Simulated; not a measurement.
# CrSb2Au2 (element-swapped structure): how the settings move a single-point run

How sensitive is a single-point run of CrSb2Au2 (element-swapped structure) to its settings? A reference run comes first, then four runs with altered input.

Method: reference: DFT PBE, plane waves, PAW, scalar-relativistic, no spin polarisation.

### Step 1. The structure to begin with

It takes space group I4/mmm (No. 139, tetragonal). Conventional cell: a = 4.370 Å, b = 4.370 Å, c = 10.383 Å, α = 90.00°, β = 90.00°, γ = 90.00°. Au (site symmetry -4m2) has 4 Sb at 2.62 Å as nearest neighbours. Sb (site symmetry 4mm) is surrounded by 1 Sb at 2.28 Å and 4 Au at 2.62 Å. Cr (site symmetry 4/mmm) has 8 Sb at 3.29 Å and 8 Au at 3.39 Å as nearest neighbours.

Coordinates:

```
CELL_PARAMETERS angstrom
0.00000 4.36981 0.00000
4.36981 0.00000 0.00000
2.18491 2.18491 -5.19171
ATOMIC_POSITIONS crystal
Au 0.75000 0.25000 0.50000
Au 0.25000 0.75000 0.50000
Sb 0.39000 0.39000 0.22000
Sb 0.61000 0.61000 0.78000
Cr 0.00000 0.00000 0.00000
```

### Step 2. Baseline

Input file input.yaml:

```yaml
crystal:
  lattice:
    - [0.0, 4.369813, 0.0]
    - [4.369813, 0.0, 0.0]
    - [2.184906, 2.184906, -5.191705]
  atoms:
    - { symbol: Au, position: [0.75, 0.25, 0.5] }
    - { symbol: Au, position: [0.25, 0.75, 0.5] }
    - { symbol: Sb, position: [0.39, 0.39, 0.22] }
    - { symbol: Sb, position: [0.61, 0.61, 0.78] }
    - { symbol: Cr, position: [0.0, 0.0, 0.0] }
  symmetry: { tolerance: 0.0003 }
kpoints:
  mp_grid: { grid: [5, 5, 5], shift: [0, 0, 0] }
magnetization:
  spin_polarized: false
scf:
  occupations: { method: fermi_dirac }
hamiltonian:
  pseudopotentials: { kind: paw }
  xc: pbe
basis:
  ecutwfc: 420
output:
  forces: true
  stress: true
  eigenvalues: true
```

Run with:

```bash
dft run input.yaml --threads 1 --pin off --max-ram 2560MiB --backend cpu --events-out ev --progress --plain --runs-dir out
```

What it wrote, cut to the lines that bear on the results:

```text
Warning: RAYON_NUM_THREADS=1 ignored (pool sized by the plan → 1); use --threads N
[...]
Pseudopotentials: kind: paw
Pseudopotential: Au, paw, valence charge 19, recommended cutoff 420 eV (normal), Au.paw
Pseudopotential: Sb, paw, valence charge 15, recommended cutoff 420 eV (normal), Sb.paw
Pseudopotential: Cr, paw, valence charge 14, recommended cutoff 420 eV (normal), Cr.paw
Functional definition: PBE
[...]
Crystal: 5 atoms, lattice volume = 99.137 Å³
Basis set: ecut = 420 eV, 1953 PW (Γ), exchange–correlation on 60×60×90 points (8 copies of the dense FFT grid, shifted against one another)
Bands: 50, of which v1, the nominal top of the filled ones, is band 41 counted from 1 (40 counted from 0)
Symmetry: 16 space group operations
Space group: I4/mmm (ITA 139), of the structure as read, at distance tolerance 1.4e-3 Å
k-points: 18 of 125
[...]
SCF iter   1: F=—  HF=-42638.155757 eV  |F-HF|=—  |Δ(HF+E_count)|=         —  Δρ=2.15e-2  dr2=6.88e-1  ethr=1.77e-3  ⟨swp⟩=6.8  Hψ=3504  notcnv=0
[...]
SCF iter   8: F=-42638.122860 eV  HF=-42638.122860 eV  |F-HF|=3.02e-8  |Δ(HF+E_count)|=   1.99e-9  Δρ=6.48e-6  dr2=5.70e-8  ethr=1.22e-10  ⟨swp⟩=5.4  Hψ=3653  notcnv=0
[...]
SCF converged after 8 iterations
Free energy (F): -42638.122860 eV
[...]
E sigma→0 (E₀):  -42637.955490 eV
Entropy (-TS):   -0.334738 eV (-66.948 meV/atom)
Fermi energy:    16.607511 eV
[...]
--- Forces (eV/Å), atoms counted from 1 ---
  atom   1  Au     0.00000000     0.00000000    -0.00000000
  atom   2  Au    -0.00000000    -0.00000000     0.00000000
  atom   3  Sb    -0.00000029    -0.00000029    -5.98216810
  atom   4  Sb     0.00000029     0.00000029     5.98216810
  atom   5  Cr    -0.00000000     0.00000000     0.00000000
[...]
--- Stress (GPa, compression-positive) ---
       14.415000       0.000000       0.000001
        0.000000      14.415000       0.000001
        0.000001       0.000001      43.642843
  P = ⅓ Tr σ = 24.1576 GPa (241.576 kbar)
--- Band table (eV; the first three rows and the last of 18) ---
[...]
```

Wall time 5.5 s (1 thread of Arm Neoverse V1, shared host); peak memory 0.4 GiB.

### Step 3. Variant: mixing.algorithm msr1, mixing.beta 0.1, lower_state_search off, accuracy high

Edit input.yaml of step 2 so:

```diff
@@ -18,2 +18,4 @@
   occupations: { method: fermi_dirac }
+  mixing: { algorithm: msr1, beta: 0.1 }
+  lower_state_search: "off"
 hamiltonian:
@@ -27 +29,2 @@
   eigenvalues: true
+accuracy: high
```

Run with:

```bash
dft run input.yaml --threads 1 --pin off --max-ram 2560MiB --backend cpu --events-out ev --progress --plain --runs-dir out
```

What it wrote, cut to the lines that bear on the results:

```text
Warning: RAYON_NUM_THREADS=1 ignored (pool sized by the plan → 1); use --threads N
[...]
[... 5 set-up lines as earlier in the session ...]
[...]
Crystal: 5 atoms, lattice volume = 99.137 Å³
Basis set: ecut = 420 eV, 1953 PW (Γ), exchange–correlation on 72×72×96 points (8 copies of the dense FFT grid, shifted against one another)
Bands: 50, of which v1, the nominal top of the filled ones, is band 41 counted from 1 (40 counted from 0)
[... 2 set-up lines as earlier in the session ...]
k-points: 18 of 125
[...]
SCF iter   1: F=—  HF=-42638.155753 eV  |F-HF|=—  |Δ(HF+E_count)|=         —  Δρ=2.15e-2  dr2=6.88e-1  ethr=1.77e-3  ⟨swp⟩=6.8  Hψ=3504  notcnv=0
[...]
SCF iter  14: F=-42638.122860 eV  HF=-42638.122860 eV  |F-HF|=0.00e0  |Δ(HF+E_count)|=  7.28e-12  Δρ=7.50e-8  dr2=5.01e-12  ethr=1.00e-12  ⟨swp⟩=4.0  Hψ=2771  notcnv=0
[...]
SCF converged after 14 iterations
Free energy (F): -42638.122860 eV
[...]
E sigma→0 (E₀):  -42637.955488 eV
Entropy (-TS):   -0.334742 eV (-66.948 meV/atom)
Fermi energy:    16.607498 eV
[...]
--- Forces (eV/Å), atoms counted from 1 ---
  atom   1  Au     0.00000000     0.00000000    -0.00000000
  atom   2  Au    -0.00000000    -0.00000000     0.00000000
  atom   3  Sb    -0.00000029    -0.00000029    -5.98218916
  atom   4  Sb     0.00000029     0.00000029     5.98218916
  atom   5  Cr     0.00000000    -0.00000000     0.00000000
[...]
--- Stress (GPa, compression-positive) ---
       14.415330       0.000000       0.000001
        0.000000      14.415330       0.000001
        0.000001       0.000001      43.642940
  P = ⅓ Tr σ = 24.1579 GPa (241.579 kbar)
--- Band table (eV; the first three rows and the last of 18) ---
[...]
```

Run time: 7.6 s. Hardware: 1 thread of Arm Neoverse V1, shared host; peak memory 0.42 GiB.

The changed input (mixing, search for lower states and accuracy level) leaves the energy the same to the digits printed.

### Step 4. Variant: mp_grid.grid [2, 2, 2], xc pbesol

Edit input.yaml of step 2 so:

```diff
@@ -13,3 +13,3 @@
 kpoints:
-  mp_grid: { grid: [5, 5, 5], shift: [0, 0, 0] }
+  mp_grid: { grid: [2, 2, 2], shift: [0, 0, 0] }
 magnetization:
@@ -20,3 +20,3 @@
   pseudopotentials: { kind: paw }
-  xc: pbe
+  xc: pbesol
 basis:
@@ -27 +27,5 @@
   eigenvalues: true
+  write_density: true
+  write_potential: true
+  elf: true
+  volumetric_format: npy
```

Run with:

```bash
dft run input.yaml --threads 1 --pin off --max-ram 2560MiB --backend cpu --events-out ev --progress --plain --runs-dir out
```

What it wrote, cut to the lines that bear on the results:

```text
Warning: RAYON_NUM_THREADS=1 ignored (pool sized by the plan → 1); use --threads N
[...]
[... 4 set-up lines as earlier in the session ...]
Functional definition: PBEsol
[...]
Crystal: 5 atoms, lattice volume = 99.137 Å³
Basis set: ecut = 420 eV, 1953 PW (Γ), exchange–correlation on 60×60×90 points (8 copies of the dense FFT grid, shifted against one another)
Bands: 50, of which v1, the nominal top of the filled ones, is band 41 counted from 1 (40 counted from 0)
[... 2 set-up lines as earlier in the session ...]
k-points: 4 of 8
[...]
SCF iter   1: F=—  HF=-42171.500012 eV  |F-HF|=—  |Δ(HF+E_count)|=         —  Δρ=2.46e-2  dr2=1.27e0  ethr=1.77e-3  ⟨swp⟩=6.8  Hψ=774  notcnv=0
[...]
SCF iter  10: F=-42171.370624 eV  HF=-42171.370624 eV  |F-HF|=2.91e-9  |Δ(HF+E_count)|=   1.76e-8  Δρ=2.70e-6  dr2=9.15e-9  ethr=1.22e-10  ⟨swp⟩=9.5  Hψ=1260  notcnv=0
[...]
SCF converged after 10 iterations
Free energy (F): -42171.370624 eV
[...]
E sigma→0 (E₀):  -42171.186211 eV
Entropy (-TS):   -0.368828 eV (-73.766 meV/atom)
Fermi energy:    16.533852 eV
[...]
--- Forces (eV/Å), atoms counted from 1 ---
  atom   1  Au    -0.00000000     0.00000000    -0.00000000
  atom   2  Au     0.00000000    -0.00000000     0.00000000
  atom   3  Sb    -0.00000021    -0.00000021    -4.30041913
  atom   4  Sb     0.00000021     0.00000021     4.30041913
  atom   5  Cr     0.00000000    -0.00000000     0.00000000
[...]
--- Stress (GPa, compression-positive) ---
        8.579119       0.000000       0.000002
        0.000000       8.579119       0.000002
        0.000002       0.000002      40.098131
  P = ⅓ Tr σ = 19.0855 GPa (190.855 kbar)
--- Band table (eV) ---
[...]
```

It took 2.6 s on 1 thread of Arm Neoverse V1, shared host; peak memory 0.35 GiB.

A change of functional puts the total energy on another scale; the pressure goes from 24.2 to 19.1 GPa and the largest force goes from 5.98 to 4.30 eV/Å. The k-point mesh changed too.

### Step 5. Changed: mp_grid.shift [0.5, 0.5, 0.5]

Edit input.yaml of step 2 so:

```diff
@@ -13,3 +13,3 @@
 kpoints:
-  mp_grid: { grid: [5, 5, 5], shift: [0, 0, 0] }
+  mp_grid: { grid: [5, 5, 5], shift: [0.5, 0.5, 0.5] }
 magnetization:
```

Run with:

```bash
dft run input.yaml --threads 1 --pin off --max-ram 2560MiB --backend cpu --events-out ev --progress --plain --runs-dir out
```

What it wrote, cut to the lines that bear on the results:

```text
Warning: crystal.symmetry: narrowed to the stabiliser of the k-point mesh — unitary ops 16 → 8; excluded 8 operations that carry a point of the 5×5×5 mesh (shift [0.5, 0.5, 0.5]) off the mesh (the run samples exactly the mesh kpoints.mp_grid names, as under crystal.symmetry.detect: false, [...]
Warning: RAYON_NUM_THREADS=1 ignored (pool sized by the plan → 1); use --threads N
[...]
[... 5 set-up lines as earlier in the session ...]
[...]
Crystal: 5 atoms, lattice volume = 99.137 Å³
Basis set: ecut = 420 eV, 1953 PW (Γ), exchange–correlation on 60×60×90 points (8 copies of the dense FFT grid, shifted against one another)
Bands: 50, of which v1, the nominal top of the filled ones, is band 41 counted from 1 (40 counted from 0)
Symmetry: 8 space group operations
k-points: 27 of 125
[...]
SCF iter   1: F=—  HF=-42638.123865 eV  |F-HF|=—  |Δ(HF+E_count)|=         —  Δρ=1.94e-2  dr2=5.35e-1  ethr=1.77e-3  ⟨swp⟩=7.0  Hψ=5300  notcnv=0
[...]
SCF iter   9: F=-42638.099853 eV  HF=-42638.099853 eV  |F-HF|=2.05e-9  |Δ(HF+E_count)|=   8.34e-8  Δρ=3.95e-6  dr2=1.41e-8  ethr=1.22e-10  ⟨swp⟩=5.4  Hψ=4547  notcnv=0
[...]
SCF converged after 9 iterations
Free energy (F): -42638.099853 eV
[...]
E sigma→0 (E₀):  -42637.938047 eV
Entropy (-TS):   -0.323612 eV (-64.722 meV/atom)
Fermi energy:    16.583424 eV
[...]
--- Forces (eV/Å), atoms counted from 1 ---
  atom   1  Au     0.00000000     0.00000000    -0.00000000
  atom   2  Au    -0.00000000    -0.00000000     0.00000000
  atom   3  Sb    -0.00000029    -0.00000029    -6.01372650
  atom   4  Sb     0.00000029     0.00000029     6.01372650
  atom   5  Cr    -0.00000000     0.00000000     0.00000000
[...]
--- Stress (GPa, compression-positive) ---
       14.582892      -0.059280       0.000001
       -0.059280      14.582892       0.000001
        0.000001       0.000001      43.149515
  P = ⅓ Tr σ = 24.1051 GPa (241.051 kbar)
--- Band table (eV; the first three rows and the last of 27) ---
[...]
```

It took 7.8 s on 1 thread of Arm Neoverse V1, shared host; peak memory 0.43 GiB.

Changing the k-point mesh moves the energy by +4.6 meV/atom, and the largest force goes from 5.98 to 6.01 eV/Å. The energy is not variational in the mesh, so the sign tells nothing. Cost: 9 SCF cycles against 8, 7.8 s against 5.5 s.

### Step 6. Variant: preconditioner local_kerker, mixing.algorithm broyden, mixing.beta 0.9

Edit input.yaml of step 2 so:

```diff
@@ -18,2 +18,3 @@
   occupations: { method: fermi_dirac }
+  mixing: { preconditioner: local_kerker, algorithm: broyden, beta: 0.9 }
 hamiltonian:
@@ -27 +28,5 @@
   eigenvalues: true
+  write_density: true
+  write_potential: true
+  elf: true
+  volumetric_format: npy
```

Run with:

```bash
dft run input.yaml --threads 1 --pin off --max-ram 2560MiB --backend cpu --events-out ev --progress --plain --runs-dir out
```

What it wrote, cut to the lines that bear on the results:

```text
Warning: RAYON_NUM_THREADS=1 ignored (pool sized by the plan → 1); use --threads N
[...]
[... 5 set-up lines as earlier in the session ...]
[...]
Crystal: 5 atoms, lattice volume = 99.137 Å³
Basis set: ecut = 420 eV, 1953 PW (Γ), exchange–correlation on 60×60×90 points (8 copies of the dense FFT grid, shifted against one another)
Bands: 50, of which v1, the nominal top of the filled ones, is band 41 counted from 1 (40 counted from 0)
[... 2 set-up lines as earlier in the session ...]
k-points: 18 of 125
[...]
SCF converged after 9 iterations
Stability not checked: this state was not tested for a lower state beside it, because the mixer in use, unlike msr1, does not test its closes by its own steps (another_mixer; see scf.mixing.algorithm and scf.lower_state_search)
Free energy (F): -42638.122860 eV
[...]
E sigma→0 (E₀):  -42637.955488 eV
Entropy (-TS):   -0.334743 eV (-66.949 meV/atom)
Fermi energy:    16.607484 eV
[...]
--- Forces (eV/Å), atoms counted from 1 ---
  atom   1  Au     0.00000000     0.00000000    -0.00000000
  atom   2  Au    -0.00000000    -0.00000000     0.00000000
  atom   3  Sb    -0.00000029    -0.00000029    -5.98218589
  atom   4  Sb     0.00000029     0.00000029     5.98218589
  atom   5  Cr     0.00000000     0.00000000     0.00000000
[...]
--- Stress (GPa, compression-positive) ---
       14.415320       0.000000       0.000001
        0.000000      14.415320       0.000001
        0.000001       0.000001      43.642801
  P = ⅓ Tr σ = 24.1578 GPa (241.578 kbar)
--- Band table (eV; the first three rows and the last of 18) ---
[...]
```

It took 7.9 s on 1 thread of Arm Neoverse V1, shared host; peak memory 0.41 GiB.

The changed mixing doesn't alter the result here (within 0.5 meV/atom).

### Step 7. All runs together

| run | ending | energy change | pressure (GPa) | gap (eV) | force (eV/Å) | cycles | time |
| --- | --- | --- | --- | --- | --- | --- | --- |
| reference | converged | 0 | 24.2 | 0.00 | 5.98 | 8 | 5.5 s |
| 1: mixing.algorithm msr1, mixing.beta 0.1, lower_state_search off, accuracy high | converged | 0.0 meV/atom | 24.2 | 0.00 | 5.98 | 14 | 7.6 s |
| 2: mp_grid.grid [2, 2, 2], xc pbesol | converged | not comparable | 19.1 | 0.00 | 4.30 | 10 | 2.6 s |
| 3: mp_grid.shift [0.5, 0.5, 0.5] | converged | +4.6 meV/atom | 24.1 | 0.00 | 6.01 | 9 | 7.8 s |
| 4: preconditioner local_kerker, mixing.algorithm broyden, mixing.beta 0.9 | converged | 0.0 meV/atom | 24.2 | 0.00 | 5.98 | 9 | 7.9 s |

Times don't compare one to one where runs were asked for different outputs or read a saved state (see the inputs); cycles may leave out searches for a lower state.

Residual by cycle in the longest SCF loop of each run; runs are numbered as in the table. The quantity is the density residual dr2, in eV.

| cycle | reference | run 1 | run 2 | run 3 | run 4 |
| --- | --- | --- | --- | --- | --- |
| 1 | 0.688 | 0.688 | 1.27 | 0.535 | 0.688 |
| 2 | 0.143 | 0.0974 | 0.533 | 0.109 | 20.1 |
| 3 | 0.0104 | 0.0174 | 0.129 | 0.0084 | 0.00416 |
| 5 | 9.1e-5 | 0.0014 | 0.018 | 6.9e-5 | 8.7e-5 |
| 6 | 6.3e-6 | 3.0e-4 | 0.00207 | 4.7e-6 | 2.9e-4 |
| 7 | 8.0e-7 | 2.7e-5 | 3.2e-5 | 4.2e-6 | 4.3e-6 |
| 8 | 5.7e-8 | 1.6e-5 | 4.8e-6 | 2.2e-7 | 4.4e-6 |
| 9 | - | 1.0e-7 | 3.6e-7 | 1.4e-8 | 9.4e-9 |
| 10 | - | 7.2e-9 | 9.1e-9 | - | - |
| 12 | - | 1.4e-9 | - | - | - |
| 13 | - | 1.1e-10 | - | - | - |
| 14 | - | 5.0e-12 | - | - | - |

Of the converged runs whose energies compare with the reference's, «mp_grid.shift [0.5, 0.5, 0.5]» moves the energy most (+4.6 meV/atom). The structure is not at rest: the sound run finds 24 GPa, so these are no properties of the relaxed crystal. The reference has no spin polarisation; with Cr present, a magnetic state may lie lower.

The reference is no final answer either: its mesh is coarse for a cell with so small a gap or none; the structure is made up and not relaxed.
